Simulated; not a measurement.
# BaCa: a trial structure relaxed, part 2 of 2

The task: take a trial cell of BaCa to zero force and stress.

DFT PBE, scalar-relativistic, plane waves, PAW. The steps go on from the part before.

## (4) Full relaxation

The end of the coarse run is made exact in the group found at a tolerance of 0.06 Å and reduced to its primitive cell.

Input file input.yaml:

```yaml
crystal:
  lattice:
    - [0.0, 3.7590283347, 3.7590283347]
    - [3.7590283347, 0.0, 3.7590283347]
    - [3.7590283347, 3.7590283347, 0.0]
  atoms:
    - { symbol: Ba, position: [0.5, 0.5, 0.5] }
    - { symbol: Ca, position: [0.0, 0.0, 0.0] }
basis:
  ecutwfc: 420
kpoints:
  mp_grid: { grid: [14, 14, 14] }
hamiltonian:
  xc: pbe
scf:
  occupations: { method: gaussian, width: 0.1 }
output:
  forces: true
  stress: true
  eigenvalues: true
  write_density: true
  write_potential: true
  elf: true
  volumetric_format: npy
relax:
  adjacent_minimum: "off"
  f_tol: 0.01
  max_steps: 80
  cell: { stress_tol: 0.05 }
```

The run is started by

```console
dft run input.yaml --threads 1 --pin off --max-ram 2048MiB --backend cpu --events-out ev --progress --plain --runs-dir out
```

The program printed:

```text
Warning: RAYON_NUM_THREADS=1 ignored (pool sized by the plan → 1); use --threads N
Engine: dft, aarch64-unknown-linux-gnu
Pseudopotentials: kind: paw
Pseudopotential: Ba, paw, valence charge 10, recommended cutoff 420 eV (normal), Ba.paw
Pseudopotential: Ca, paw, valence charge 10, recommended cutoff 420 eV (normal), Ca.paw
Functional definition: PBE
  parameter kappa = 0.804
  parameter beta = 0.06672455060314922
  exchange = pbe_x(kappa = kappa, mu = beta*pi^2/3)
  correlation = pbe_c(beta = beta)
Crystal: 2 atoms, lattice volume = 106.232 Å³
Basis set: ecut = 420 eV, 2085 PW (Γ), exchange–correlation on 72×72×72 points (8 copies of the dense FFT grid, shifted against one another)
Bands: 14, of which v1, the nominal top of the filled ones, is band 10 counted from 1 (9 counted from 0)
Symmetry: 48 space group operations
Space group: Fm-3m (ITA 225), of the structure as read, at distance tolerance 4.7e-5 Å
k-points: 104 of 2744
Non-local potential: Ba, projectors of the file, l = 0: 3, l = 1: 2, l = 2: 2, l = 3: 2
Non-local potential: Ca, projectors of the file, l = 0: 3, l = 1: 2, l = 2: 2
PAW form: soft (Blöchl's): semilocal exchange-correlation on the pseudo side does not see the compensation charge
PAW one-centre angular grid: Ba, 194 points (default); XC on 64 Gauss nodes
PAW one-centre angular grid: Ca, 110 points (default); XC on 64 Gauss nodes
Initial density: superposition of atomic densities (neutral atoms: chi_scale 0, normalization atom), corrected by the library's trained network
Initial wavefunctions: pseudopotential atomic-orbital guess
Functional: x = pbe(κ = 0.804, μ = 0.2195149727645171), c = pbe(β = 0.06672455060314922)
SCF iter   1: F=—  HF=-7765.630544 eV  |F-HF|=—  |Δ(HF+E_count)|=         —  Δρ=2.11e-3  dr2=8.55e-3  ethr=1.77e-3  ⟨swp⟩=7.0  Hψ=9861  notcnv=0
preconditioner: auto → Kerker (q_TF=auto, 2.065 Å⁻¹)  [metal: Δε(μ)=0.009 eV  Ē_g=1.944 eV  σ=0.100 eV  W_gap=0.05  n_scr=14 (ndim 8)  ℏωp=7.2 eV  f_vac=0.000  D(μ)=2.86/eV (n_scr^D=14)]
SCF iter   2: F=—  HF=-7765.630836 eV  |F-HF|=—  |Δ(HF+E_count)|=   2.92e-4  Δρ=1.40e-3  dr2=4.31e-3  ethr=4.27e-5  ⟨swp⟩=1.6  Hψ=2403  notcnv=0
SCF iter   3: F=—  HF=-7765.630353 eV  |F-HF|=—  |Δ(HF+E_count)|=   4.84e-4  Δρ=2.88e-4  dr2=2.06e-4  ethr=2.16e-5  ⟨swp⟩=2.0  Hψ=1718  notcnv=0
SCF iter   4: F=—  HF=-7765.630335 eV  |F-HF|=—  |Δ(HF+E_count)|=   1.83e-5  Δρ=5.87e-5  dr2=4.81e-6  ethr=1.03e-6  ⟨swp⟩=2.0  Hψ=1952  notcnv=0
SCF iter   5: F=—  HF=-7765.630336 eV  |F-HF|=—  |Δ(HF+E_count)|=   1.24e-6  Δρ=1.40e-5  dr2=5.74e-7  ethr=2.40e-8  ⟨swp⟩=2.0  Hψ=1674  notcnv=0
SCF iter   6: F=-7765.630336 eV  HF=-7765.630336 eV  |F-HF|=7.52e-9  |Δ(HF+E_count)|=   7.82e-8  Δρ=4.44e-6  dr2=3.56e-8  ethr=5.00e-10  ⟨swp⟩=10.7  Hψ=11775  notcnv=0
SCF 1 converged in 6 iterations: F = -7765.630336 eV  dr2 = 3.56e-8
relax step   1: F+E_penalty+E_count = -7765.63033567 eV  Δ(F+E_penalty+E_count) = +0.000e0 eV  max|allowed force component| = 1.315e-29 eV/Å  Δτ_max = 0.0000 Å  P = +0.486 GPa  Ω = 106.232 Å³  (6 SCF iters, dr2 threshold 1.00e-7 eV, accepted)
Crystal: 2 atoms, lattice volume = 108.037 Å³
Initial density: handed on by an earlier stage of this run
Initial wavefunctions: those handed on with the density
iter 1 solved again at ethr=2.17e-7 eV; its pass at ethr=3.10e-3 eV (dr2=4.34e-5 eV) is discarded
SCF iter   1: F=—  HF=-7765.634805 eV  |F-HF|=—  |Δ(HF+E_count)|=         —  Δρ=2.30e-4  dr2=4.46e-5  ethr=2.17e-7  ⟨swp⟩=3.0  Hψ=12167  notcnv=0
preconditioner: auto → Kerker (q_TF=auto, 2.060 Å⁻¹)  [metal: Δε(μ)=0.025 eV  Ē_g=1.933 eV  σ=0.100 eV  W_gap=0.14  n_scr=14 (ndim 8)  ℏωp=7.1 eV  f_vac=0.000  D(μ)=3.01/eV (n_scr^D=14)]
SCF iter   2: F=—  HF=-7765.634815 eV  |F-HF|=—  |Δ(HF+E_count)|=   9.96e-6  Δρ=1.40e-4  dr2=1.73e-5  ethr=2.17e-7  ⟨swp⟩=1.0  Hψ=1456  notcnv=0
SCF iter   3: F=—  HF=-7765.634825 eV  |F-HF|=—  |Δ(HF+E_count)|=   1.03e-5  Δρ=1.89e-5  dr2=6.79e-7  ethr=8.65e-8  ⟨swp⟩=2.1  Hψ=2023  notcnv=0
SCF iter   4: F=-7765.634825 eV  HF=-7765.634825 eV  |F-HF|=1.51e-8  |Δ(HF+E_count)|=   2.64e-7  Δρ=4.10e-6  dr2=4.83e-8  ethr=1.00e-9  ⟨swp⟩=9.8  Hψ=11042  notcnv=0
SCF 2 converged in 4 iterations: F = -7765.634825 eV  dr2 = 4.83e-8
relax step   2: F+E_penalty+E_count = -7765.63482508 eV  Δ(F+E_penalty+E_count) = -4.489e-3 eV  max|allowed force component| = 4.782e-30 eV/Å  Δτ_max = 0.0000 Å  P = +0.321 GPa  Ω = 108.037 Å³  energy of the carried Pulay correction = -3.783e-5 eV  (4 SCF iters, dr2 threshold 2.00e-7 eV, accepted)
Crystal: 2 atoms, lattice volume = 111.720 Å³
Basis set: ecut = 420 eV, 2133 PW (Γ), exchange–correlation on 72×72×72 points (8 copies of the dense FFT grid, shifted against one another)
iter 1 solved again at ethr=8.64e-7 eV; its pass at ethr=3.10e-3 eV (dr2=1.73e-4 eV) is discarded
SCF iter   1: F=—  HF=-7765.638484 eV  |F-HF|=—  |Δ(HF+E_count)|=         —  Δρ=4.49e-4  dr2=1.75e-4  ethr=8.64e-7  ⟨swp⟩=3.0  Hψ=12367  notcnv=0
preconditioner: auto → Kerker (q_TF=auto, 2.048 Å⁻¹)  [metal: Δε(μ)=0.018 eV  Ē_g=1.912 eV  σ=0.100 eV  W_gap=0.10  n_scr=14 (ndim 8)  ℏωp=7.0 eV  f_vac=0.000  D(μ)=3.28/eV (n_scr^D=14)]
SCF iter   2: F=—  HF=-7765.638535 eV  |F-HF|=—  |Δ(HF+E_count)|=   5.03e-5  Δρ=2.76e-4  dr2=7.12e-5  ethr=8.64e-7  ⟨swp⟩=1.0  Hψ=1456  notcnv=0
SCF iter   3: F=—  HF=-7765.638583 eV  |F-HF|=—  |Δ(HF+E_count)|=   4.78e-5  Δρ=3.98e-5  dr2=3.57e-6  ethr=3.56e-7  ⟨swp⟩=2.6  Hψ=2303  notcnv=0
SCF iter   4: F=-7765.638583 eV  HF=-7765.638583 eV  |F-HF|=4.74e-8  |Δ(HF+E_count)|=   8.99e-7  Δρ=8.16e-6  dr2=1.55e-7  ethr=1.00e-9  ⟨swp⟩=8.8  Hψ=12366  notcnv=0
SCF 3 converged in 4 iterations: F = -7765.638583 eV  dr2 = 1.55e-7
relax step   3: F+E_penalty+E_count = -7765.63858343 eV  Δ(F+E_penalty+E_count) = -3.758e-3 eV  max|allowed force component| = 3.944e-30 eV/Å  Δτ_max = 0.0000 Å  P = +0.021 GPa  Ω = 111.720 Å³  energy of the carried Pulay correction = -1.131e-4 eV  (4 SCF iters, dr2 threshold 2.00e-7 eV, accepted)
Basis set: ecut = 420 eV, 2133 PW (Γ), exchange–correlation on 80×80×80 points (8 copies of the dense FFT grid, shifted against one another)
Initial wavefunctions: pseudopotential atomic-orbital guess (no wavefunctions were taken with the density)
iter 1 solved again at ethr=8.33e-8 eV; its pass at ethr=3.10e-3 eV (dr2=1.67e-5 eV) is discarded
SCF iter   1: F=—  HF=-7765.638695 eV  |F-HF|=—  |Δ(HF+E_count)|=         —  Δρ=3.24e-5  dr2=2.87e-7  ethr=8.33e-8  ⟨swp⟩=3.6  Hψ=14587  notcnv=0
preconditioner: auto → Kerker (q_TF=auto, 2.048 Å⁻¹)  [metal: Δε(μ)=0.019 eV  Ē_g=1.913 eV  σ=0.100 eV  W_gap=0.11  n_scr=14 (ndim 8)  ℏωp=7.0 eV  f_vac=0.000  D(μ)=3.29/eV (n_scr^D=14)]
SCF iter   2: F=—  HF=-7765.638696 eV  |F-HF|=—  |Δ(HF+E_count)|=   1.00e-6  Δρ=1.70e-5  dr2=1.18e-7  ethr=1.43e-9  ⟨swp⟩=2.4  Hψ=2323  notcnv=0
SCF iter   3: F=—  HF=-7765.638696 eV  |F-HF|=—  |Δ(HF+E_count)|=   1.41e-7  Δρ=1.98e-6  dr2=9.64e-9  ethr=5.92e-10  ⟨swp⟩=2.5  Hψ=2343  notcnv=0
SCF iter   4: F=—  HF=-7765.638696 eV  |F-HF|=—  |Δ(HF+E_count)|=  6.00e-10  Δρ=4.85e-7  dr2=5.01e-10  ethr=4.82e-11  ⟨swp⟩=1.9  Hψ=1575  notcnv=0
SCF iter   5: F=-7765.638696 eV  HF=-7765.638696 eV  |F-HF|=4.55e-12  |Δ(HF+E_count)|=  2.09e-11  Δρ=7.45e-8  dr2=1.19e-11  ethr=1.00e-12  ⟨swp⟩=5.0  Hψ=7004  notcnv=0
SCF 4 converged in 5 iterations: F = -7765.638696 eV  dr2 = 1.19e-11
relax step   4: F+E_penalty+E_count = -7765.63869645 eV  Δ(F+E_penalty+E_count) = -1.130e-4 eV  max|allowed force component| = 7.453e-30 eV/Å  Δτ_max = 0.0000 Å  P = +0.021 GPa  Ω = 111.720 Å³  stress off target by 2.08e-2 GPa  SCF on the basis re-selected at this cell (its energy is not comparable with the rows above)  (5 SCF iters)
basis re-selected at this cell: Δ(F+E_penalty+E_count) = -1.130e-4 eV, ΔP = +0.000 GPa vs the last step (what re-selecting the basis moved, of the pressure what is left beyond the Pulay correction that the steps carried, after the strain that the cell walked since its last selection, with what the two solves' SCF thresholds leave and, on support functions, any second-order correction that the steps lacked; it is no measure of the basis error at this ecutwfc). The dense FFT grid was sized anew with the basis: this SCF ran on 40×40×40 points, the steps before it on 36×36×36, so part of this shift can come from that change (see relax.cell in the input reference). This SCF's stress stands 2.08e-2 GPa from its target on what of the cell is left free (relax.cell.stress_tol is 5.00e-2 GPa) and its largest allowed force component is 7.45e-30 eV/Å (relax.f_tol is 1.00e-2 eV/Å): within both
SCF converged after 5 iterations
Free energy (F): -7765.638696 eV
Harris-Foulkes:  -7765.638696 eV  (|F-HF|=4.55e-12)
Internal energy: -7765.622237 eV  (E = F + TS)
E sigma→0 (E₀):  -7765.630467 eV
Entropy (-TS):   -0.016460 eV (-8.230 meV/atom)
Fermi energy:    4.943144 eV
--- Per-component energies (eV) ---
  E_band       = -272.794966
  E_kinetic    = 441.981214
  E_local      = -1314.250194  (includes V_loc(G=0)·N_el)
  E_nonlocal   = 120.927888
  E_hartree    = 440.747821
  E_xc         = -302.214817
  E_vxc        = -302.710587  (∫ρ·V_xc dr)
  E_paw        = -6084.029556  (= ΣΔE_a)
  E_vpaw       = -100.238934  (= ΣTr[D̂ρ^β])
  E_aug_tail   = -0.000008  (compensation charges beyond the density's cutoff)
  E_ewald      = -1068.784584
  E_smearing   = -0.016460  (= −TS)
  E_closure    = 0.000000  (closes the sum)
  Σ components = -7765.638696   (vs F -7765.638696, Δ=0.00e0)
--- Forces (eV/Å), atoms counted from 1 ---
  atom   1  Ba     0.00000000    -0.00000000    -0.00000000
  atom   2  Ca    -0.00000000     0.00000000     0.00000000
  max |Σ_I F_I| component: 1.45e-29 eV/Å
--- Stress (GPa, compression-positive) ---
        0.020779      -0.000000       0.000000
       -0.000000       0.020779       0.000000
        0.000000       0.000000       0.020779
  P = ⅓ Tr σ = 0.0208 GPa (0.208 kbar)
--- Band table (eV; the first three rows and the last of 104) ---
  k-point 0: bands = ["-37.6089", "-23.8565", "-18.5976", "-18.5976", "-18.5976", "-9.0248", "-9.0248", "-9.0248", "1.8431", "5.3381", "5.3381", "5.3381", "5.4601", "5.4601"]
  k-point 1: bands = ["-37.6089", "-23.8564", "-18.5976", "-18.5976", "-18.5976", "-9.0288", "-9.0256", "-9.0256", "1.8971", "5.3050", "5.3710", "5.3710", "5.4814", "5.4814"]
  k-point 2: bands = ["-37.6089", "-23.8561", "-18.5977", "-18.5976", "-18.5976", "-9.0401", "-9.0280", "-9.0280", "2.0565", "5.2150", "5.4556", "5.4556", "5.5567", "5.5567"]
  k-point 103: bands = ["-37.6088", "-23.8530", "-18.6002", "-18.5998", "-18.5979", "-9.0757", "-9.0669", "-9.0589", "4.1631", "4.6751", "4.8515", "5.3566", "6.2344", "6.7964"]
--- Relaxed structure (3 steps of the walk, 3 accepted, 1 SCFs on fresh bases) ---
  F+E_penalty+E_count = -7765.63869645 eV   max|allowed force component| = 7.453e-30 eV/Å   (the final SCF, on the basis selected at the relaxed cell)
  cell:  # Å, volume = 111.7196 Å³
    - [-6.241830740297101e-34, 3.8226672070160976, 3.8226672070160976]
    - [3.8226672070160976, -2.6559626721468265e-33, 3.8226672070160976]
    - [3.8226672070160976, 3.8226672070160976, 4.649526980017227e-34]
  atoms:
    - { symbol: Ba, position: [0.5, 0.5, 0.5] }
    - { symbol: Ca, position: [3.7358694659792336e-36, -3.202173827933383e-36, -3.202173827995514e-36] }
```

It took 39 s on 1 thread of Arm Neoverse V1, shared host; peak memory 0.48 GiB.

The steps of the relaxation:

```csv
step,energy from step 1 (eV/cell),largest force component (eV/Å),pressure (GPa),volume (Å³)
1,0.0000,0.0000,0.49,106.23
2,-0.0045,0.0000,0.32,108.04
3,-0.0082,0.0000,0.02,111.72
4,-0.0084,0.0000,0.02,111.72
```

Step 1 is the start. Step 4 repeats the geometry before it on a plane-wave basis chosen anew for that cell, so its energy need not be comparable with the rows above.

Lengths and angles in the start's conventional setting:

|  | before | after | change |
| --- | --- | --- | --- |
| a (Å) | 7.518 | 7.645 | +1.7 % |
| b (Å) | 7.518 | 7.645 | +1.7 % |
| c (Å) | 7.518 | 7.645 | +1.7 % |
| volume (Å³/atom) | 53.12 | 55.86 | +5.2 % |
| shortest distance (Å) | 3.759 | 3.823 | +1.7 % |
| space group (0.01 Å) | Fm-3m | Fm-3m | same |

Forces and stress were held to the start's 48 operations: a distortion of lower symmetry was not tested.

Axes a, b and c in the maps are those of this run's conventional cell (a, b, c = 7.645, 7.645, 7.645 Å).

Density in a lattice plane of the grid's cell (edges 7.65 and 7.65 Å, at 0.000 of the third edge), which holds Ba and Ca.

Ten even steps from '0' (0.04 e/Å³) to '9' (6.96 e/Å³):
```
752000000011111000000025
110000000011111000000001
000000000000000000000000
000000000000000000000000
000000000000000000000000
000000000000000000000000
000000000000000000000000
111000000001110000000011
111000000025752000000011
001100000038983000000110
111000000025752000000011
111000000001110000000011
000000000000000000000000
000000000000000000000000
000000000000000000000000
000000000000000000000000
000000000000000000000000
110000000011111000000001
752000000011111000000025
983000000110001100000038
```
Columns run along the first of these edges and rows up along the second, over one cell in 24 and 20 even steps from the bottom left corner. Atoms in the plane (fractional): Ba at (0.00, 0.50), Ba at (0.50, 0.00), Ca at (0.00, 0.00), Ca at (0.50, 0.50).

ELF in the same plane.

Values, 12 rows by 12 columns:
```
0.83 0.59 0.08 0.13 0.31 0.86 0.73 0.86 0.31 0.13 0.08 0.59
0.07 0.08 0.35 0.32 0.09 0.31 0.53 0.31 0.09 0.32 0.35 0.08
0.08 0.13 0.32 0.45 0.32 0.13 0.08 0.13 0.32 0.45 0.32 0.13
0.53 0.31 0.09 0.32 0.35 0.08 0.07 0.08 0.35 0.32 0.09 0.31
0.73 0.86 0.31 0.13 0.08 0.59 0.83 0.59 0.08 0.13 0.31 0.86
0.04 0.73 0.53 0.08 0.07 0.83 0.75 0.83 0.07 0.08 0.53 0.73
0.73 0.86 0.31 0.13 0.08 0.59 0.83 0.59 0.08 0.13 0.31 0.86
0.53 0.31 0.09 0.32 0.35 0.08 0.07 0.08 0.35 0.32 0.09 0.31
0.08 0.13 0.32 0.45 0.32 0.13 0.08 0.13 0.32 0.45 0.32 0.13
0.07 0.08 0.35 0.32 0.09 0.31 0.53 0.31 0.09 0.32 0.35 0.08
0.83 0.59 0.08 0.13 0.31 0.86 0.73 0.86 0.31 0.13 0.08 0.59
0.75 0.83 0.07 0.08 0.53 0.73 0.04 0.73 0.53 0.08 0.07 0.83
```
Columns run along the first of these edges and rows up along the second, over one cell in 12 and 12 even steps from the bottom left corner. Atoms in the plane (fractional): Ba at (0.00, 0.50), Ba at (0.50, 0.00), Ca at (0.00, 0.00), Ca at (0.50, 0.50).

Both are smooth fields of the valence electrons: close to the nuclei they are not physical.

Outside the cores ELF peaks at 0.63 between the atoms, 2.3 Å from Ca.

## (5) Changed: ecutwfc 51.4 Ry, mp_grid.grid [9, 9, 9], scf.algorithm direct_min

Input file input.yaml:

```yaml
crystal:
  lattice:
    - [0.0, 3.822667207, 3.822667207]
    - [3.822667207, 0.0, 3.822667207]
    - [3.822667207, 3.822667207, 0.0]
  atoms:
    - { symbol: Ba, position: [0.5, 0.5, 0.5] }
    - { symbol: Ca, position: [0.0, 0.0, 0.0] }
basis:
  ecutwfc: "51.4 Ry"
kpoints:
  mp_grid: { grid: [9, 9, 9] }
hamiltonian:
  xc: pbe
scf:
  occupations: { method: gaussian, width: 0.1 }
  algorithm: direct_min
output:
  forces: true
  eigenvalues: true
  stress: true
```

The run is started by

```console
dft run input.yaml --threads 1 --pin off --max-ram 2048MiB --backend cpu --events-out ev --progress --plain --runs-dir out
```

The program printed:

```text
Warning: RAYON_NUM_THREADS=1 ignored (pool sized by the plan → 1); use --threads N
[... 9 set-up lines as earlier in the session ...]
Crystal: 2 atoms, lattice volume = 111.720 Å³
Basis set: ecut = 699.3326265218916 eV, 4645 PW (Γ), exchange–correlation on 96×96×96 points (8 copies of the dense FFT grid, shifted against one another)
Bands: 14, of which v1, the nominal top of the filled ones, is band 10 counted from 1 (9 counted from 0)
[... 1 set-up line as earlier in the session ...]
Space group: Fm-3m (ITA 225), of the structure as read, at distance tolerance 4.8e-5 Å
k-points: 35 of 729
[... 8 set-up lines as earlier in the session ...]
SCF iter   1: F=—  HF=-7765.637648 eV  |F-HF|=—  |Δ(HF+E_count)|=         —  Δρ=2.16e-3  dr2=9.13e-3  ethr=1.77e-3  ⟨swp⟩=17.2  Hψ=3606  notcnv=13
preconditioner: auto → Kerker (q_TF=auto, 2.048 Å⁻¹)  [metal: Δε(μ)=0.035 eV  Ē_g=1.943 eV  σ=0.100 eV  W_gap=0.19  n_scr=14 (ndim 8)  ℏωp=7.0 eV  f_vac=0.000  D(μ)=3.57/eV (n_scr^D=26)]
SCF iter   2: F=—  HF=-7765.639334 eV  |F-HF|=—  |Δ(HF+E_count)|=   1.69e-3  Δρ=7.67e-4  dr2=2.10e-3  ethr=4.57e-5  ⟨swp⟩=6.5  Hψ=1813  notcnv=0  defer=20
iter 3 solved again at ethr=1.63e-7 eV; its pass at ethr=1.05e-5 eV (dr2=3.26e-5 eV) is discarded
SCF iter   3: F=—  HF=-7765.638481 eV  |F-HF|=—  |Δ(HF+E_count)|=   8.52e-4  Δρ=1.84e-4  dr2=3.86e-5  ethr=1.63e-7  ⟨swp⟩=6.5  Hψ=2954  notcnv=0  defer=3
SCF iter   4: F=—  HF=-7765.638465 eV  |F-HF|=—  |Δ(HF+E_count)|=   1.62e-5  Δρ=9.25e-6  dr2=7.10e-8  ethr=1.63e-7  ⟨swp⟩=2.9  Hψ=903  notcnv=0  defer=5
SCF iter   5: F=—  HF=-7765.638466 eV  |F-HF|=—  |Δ(HF+E_count)|=   7.45e-7  Δρ=5.83e-6  dr2=3.92e-8  ethr=3.55e-10  ⟨swp⟩=7.9  Hψ=2059  notcnv=0  defer=1
SCF iter   6: F=-7765.638466 eV  HF=-7765.638466 eV  |F-HF|=7.34e-9  |Δ(HF+E_count)|=   1.14e-8  Δρ=2.17e-6  dr2=7.60e-9  ethr=1.96e-10  ⟨swp⟩=5.5  Hψ=1246  notcnv=0  defer=1
the search or the solves at the SCF's close may have found levels that the self-consistency loop had missed (the run counts none). By its estimate they hold under 1e-12 electrons; where the run keeps them, the occupations were computed again with them
SCF 1 converged in 6 iterations: F = -7765.638466 eV  dr2 = 7.60e-9
  Residual-converged pass: ⟨swp⟩=3.9  Hψ=1183  notcnv=0  max |occ|·‖R‖ = 6.5e-6 eV (tolerance 6.7e-6 eV)  dr2=8.64e-9  dr2_onsite=1.10e-9  max |Δocc| = 5.1e-9
SCF converged after 6 iterations
Stability not checked: this state was not tested for a lower state beside it, because a direct minimisation reached the state, and no test of it is asked (direct_minimisation; see scf.lower_state_search)
Free energy (F): -7765.638466 eV
Harris-Foulkes:  -7765.638466 eV  (|F-HF|=7.34e-9)
Internal energy: -7765.620540 eV  (E = F + TS)
E sigma→0 (E₀):  -7765.629503 eV
Entropy (-TS):   -0.017926 eV (-8.963 meV/atom)
Fermi energy:    4.945372 eV
--- Per-component energies (eV) ---
  E_band       = -272.786240
  E_kinetic    = 441.983912
  E_local      = -1314.266018  (includes V_loc(G=0)·N_el)
  E_nonlocal   = 120.936719
  E_hartree    = 440.757847
  E_xc         = -302.212142
  E_vxc        = -302.707881  (∫ρ·V_xc dr)
  E_paw        = -6084.036273  (= ΣΔE_a)
  E_vpaw       = -100.246140  (= ΣTr[D̂ρ^β])
  E_aug_tail   = -0.000001  (compensation charges beyond the density's cutoff)
  E_ewald      = -1068.784584
  E_smearing   = -0.017926  (= −TS)
  E_closure    = 0.000000  (closes the sum)
  Σ components = -7765.638466   (vs F -7765.638466, Δ=0.00e0)
--- Forces (eV/Å), atoms counted from 1 ---
  atom   1  Ba     0.00000000     0.00000000     0.00000000
  atom   2  Ca    -0.00000000     0.00000000     0.00000000
  max |Σ_I F_I| component: 1.14e-29 eV/Å
--- Stress (GPa, compression-positive) ---
        0.017419       0.000000       0.000000
        0.000000       0.017419      -0.000000
        0.000000      -0.000000       0.017419
  P = ⅓ Tr σ = 0.0174 GPa (0.174 kbar)
--- Band table (eV; the first three rows and the last of 35) ---
  k-point 0: bands = ["-37.6097", "-23.8558", "-18.5971", "-18.5971", "-18.5971", "-9.0241", "-9.0241", "-9.0241", "1.8432", "5.3383", "5.3383", "5.3383", "5.4605", "5.4605"]
  k-point 1: bands = ["-37.6097", "-23.8556", "-18.5972", "-18.5972", "-18.5972", "-9.0337", "-9.0261", "-9.0261", "1.9731", "5.2610", "5.4141", "5.4141", "5.5150", "5.5150"]
  k-point 2: bands = ["-37.6097", "-23.8550", "-18.5975", "-18.5972", "-18.5972", "-9.0578", "-9.0312", "-9.0312", "2.3475", "5.0681", "5.5666", "5.5666", "5.7384", "5.7384"]
  k-point 34: bands = ["-37.6096", "-23.8525", "-18.5995", "-18.5993", "-18.5975", "-9.0767", "-9.0663", "-9.0557", "4.1284", "4.7071", "4.7747", "5.4848", "6.2308", "6.7891"]
```

It took 21 s on 1 thread of Arm Neoverse V1, shared host; peak memory 0.53 GiB.

| run | ending | energy change | pressure (GPa) | gap (eV) | force (eV/Å) | cycles | time |
| --- | --- | --- | --- | --- | --- | --- | --- |
| step 4 | converged | 0 | 0.0 | 0.00 | 0.00 | - | 39 s |
| variant | converged | +0.1 meV/atom | 0.0 | 0.00 | 0.00 | 6 | 21 s |

Changing the cutoff, k-point mesh and solver leaves the energy as it was (+0.1 meV/atom).

## (6) What came out

The summary covers parts 1 to 2. Changes of volume or cell count from the first structure of part 1.

| quantity | value |
| --- | --- |
| symmetry at the end (tolerance 0.05 Å) | space group Fm-3m (No. 225) |
| conventional cell | a = 7.645 Å, b = 7.645 Å, c = 7.645 Å, α = 90.00°, β = 90.00°, γ = 90.00° |
| volume | 55.86 Å³/atom |
| energy over the elements | +0.38 eV/atom |
| gap on the mesh | none (metal) |

The space group Fm-3m (No. 225) is kept, and the volume per atom grows by 60.3 % from the first guess. With a positive formation energy it can't be a ground state. No finished test with a distortion of lower symmetry is shown, so the end may be a saddle point.
